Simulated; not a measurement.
# NaSnS3: one candidate structure

Where does NaSnS3 go from the start given, hexagonal perovskite (2H) type (P6_3/mmc, No. 194)?

Computed with an electronic-structure code (DFT PBE, scalar-relativistic, plane waves, PAW, unless a step's input says otherwise).

## (1) The system as given

It takes space group P6_3/mmc (No. 194, hexagonal). The conventional cell has a = 6.702 Å, b = 6.702 Å, c = 5.726 Å, α = 90.00°, β = 90.00°, γ = 120.00°. Around Na (site symmetry -6m2) lie 12 S at 3.36 to 3.60 Å. Around Sn (site symmetry -3m) lie 6 S at 2.22 Å. S (site symmetry mm2) is surrounded by 2 Sn at 2.22 Å.

Coordinates:

```
Na Sn S
1.0
     6.70168    0.00000    0.00000
    -3.35084    5.80383    0.00000
     0.00000    0.00000    5.72559
Na Sn S
2 2 6
Direct
  0.33333 0.66667 0.75000
  0.66667 0.33333 0.25000
  0.00000 0.00000 0.50000
  0.00000 0.00000 0.00000
  0.14600 0.29200 0.25000
  0.85400 0.14600 0.75000
  0.85400 0.70800 0.75000
  0.14600 0.85400 0.25000
  0.70800 0.85400 0.25000
  0.29200 0.14600 0.75000
```

## (2) A first look at the start

input.yaml reads:

```yaml
crystal:
  lattice:
    - [6.7016816919, 0.0, 0.0]
    - [-3.3508408459, 5.8038265932, 0.0]
    - [0.0, 0.0, 5.7255930618]
  atoms:
    - { symbol: Na, position: [0.3333333333, 0.6666666667, 0.75] }
    - { symbol: Na, position: [0.6666666667, 0.3333333333, 0.25] }
    - { symbol: Sn, position: [0.0, 0.0, 0.5] }
    - { symbol: Sn, position: [0.0, 0.0, 0.0] }
    - { symbol: S, position: [0.146, 0.2919999999, 0.25] }
    - { symbol: S, position: [0.854, 0.146, 0.75] }
    - { symbol: S, position: [0.854, 0.7080000001, 0.75] }
    - { symbol: S, position: [0.146, 0.854, 0.25] }
    - { symbol: S, position: [0.7080000001, 0.854, 0.25] }
    - { symbol: S, position: [0.2919999999, 0.146, 0.75] }
basis:
  ecutwfc: 420
kpoints:
  mp_grid: { grid: [3, 3, 4] }
hamiltonian:
  xc: pbe
scf:
  occupations: { method: gaussian, width: 0.1 }
  lower_state_search: "off"
output:
  forces: true
  stress: true
  eigenvalues: true
```

On the command line:

```console
$ dft run input.yaml --threads 1 --pin off --max-ram 2560MiB --backend cpu --events-out ev --progress --plain --runs-dir out
```

What it wrote, shortened:

```text
Warning: RAYON_NUM_THREADS=1 ignored (pool sized by the plan → 1); use --threads N
[...]
Pseudopotentials: kind: paw
Pseudopotential: Na, paw, valence charge 9, recommended cutoff 420 eV (normal), Na.paw
Pseudopotential: Sn, paw, valence charge 14, recommended cutoff 420 eV (normal), Sn.paw
Pseudopotential: S, paw, valence charge 6, recommended cutoff 420 eV (normal), S.paw
Functional definition: PBE
[...]
Crystal: 10 atoms, lattice volume = 222.699 Å³
Basis set: ecut = 420 eV, 4411 PW (Γ), exchange–correlation on 90×90×80 points (8 copies of the dense FFT grid, shifted against one another)
Bands: 51, of which v1, the nominal top of the filled ones, is band 41 counted from 1 (40 counted from 0)
Symmetry: 24 space group operations
[...]
Entropy (-TS):   -0.015047 eV (-1.505 meV/atom)
Fermi energy:    5.592424 eV
[...]
--- Forces (eV/Å), atoms counted from 1 ---
  atom   1  Na     0.00000000    -0.00000000    -0.00000000
  atom   2  Na    -0.00000000     0.00000000     0.00000000
  atom   3  Sn    -0.00000000    -0.00000000     0.00000000
  atom   4  Sn    -0.00000000     0.00000000     0.00000000
  atom   5  S      0.00000000     8.36443231    -0.00000000
  atom   6  S     -7.24381087     4.18221615    -0.00000000
  atom   7  S     -0.00000000    -8.36443231     0.00000000
  atom   8  S      7.24381087    -4.18221615     0.00000000
[...]
--- Stress (GPa, compression-positive) ---
       28.908057      -0.000000      -0.000000
       -0.000000      28.908057      -0.000000
       -0.000000      -0.000000      48.576477
  P = ⅓ Tr σ = 35.4642 GPa (354.642 kbar)
--- Band table (eV; the first three rows and the last of 9) ---
[...]
```

Wall time 9.1 s (1 thread of Arm Neoverse V1, shared host); peak memory 0.45 GiB.

From the probe: pressure 35.5 GPa, largest force 8.36 eV/Å, gap on this mesh none (metal). Stress or forces are large, so a loose relaxation on a coarse mesh comes first.

(Part 1 of 3 ends here.)
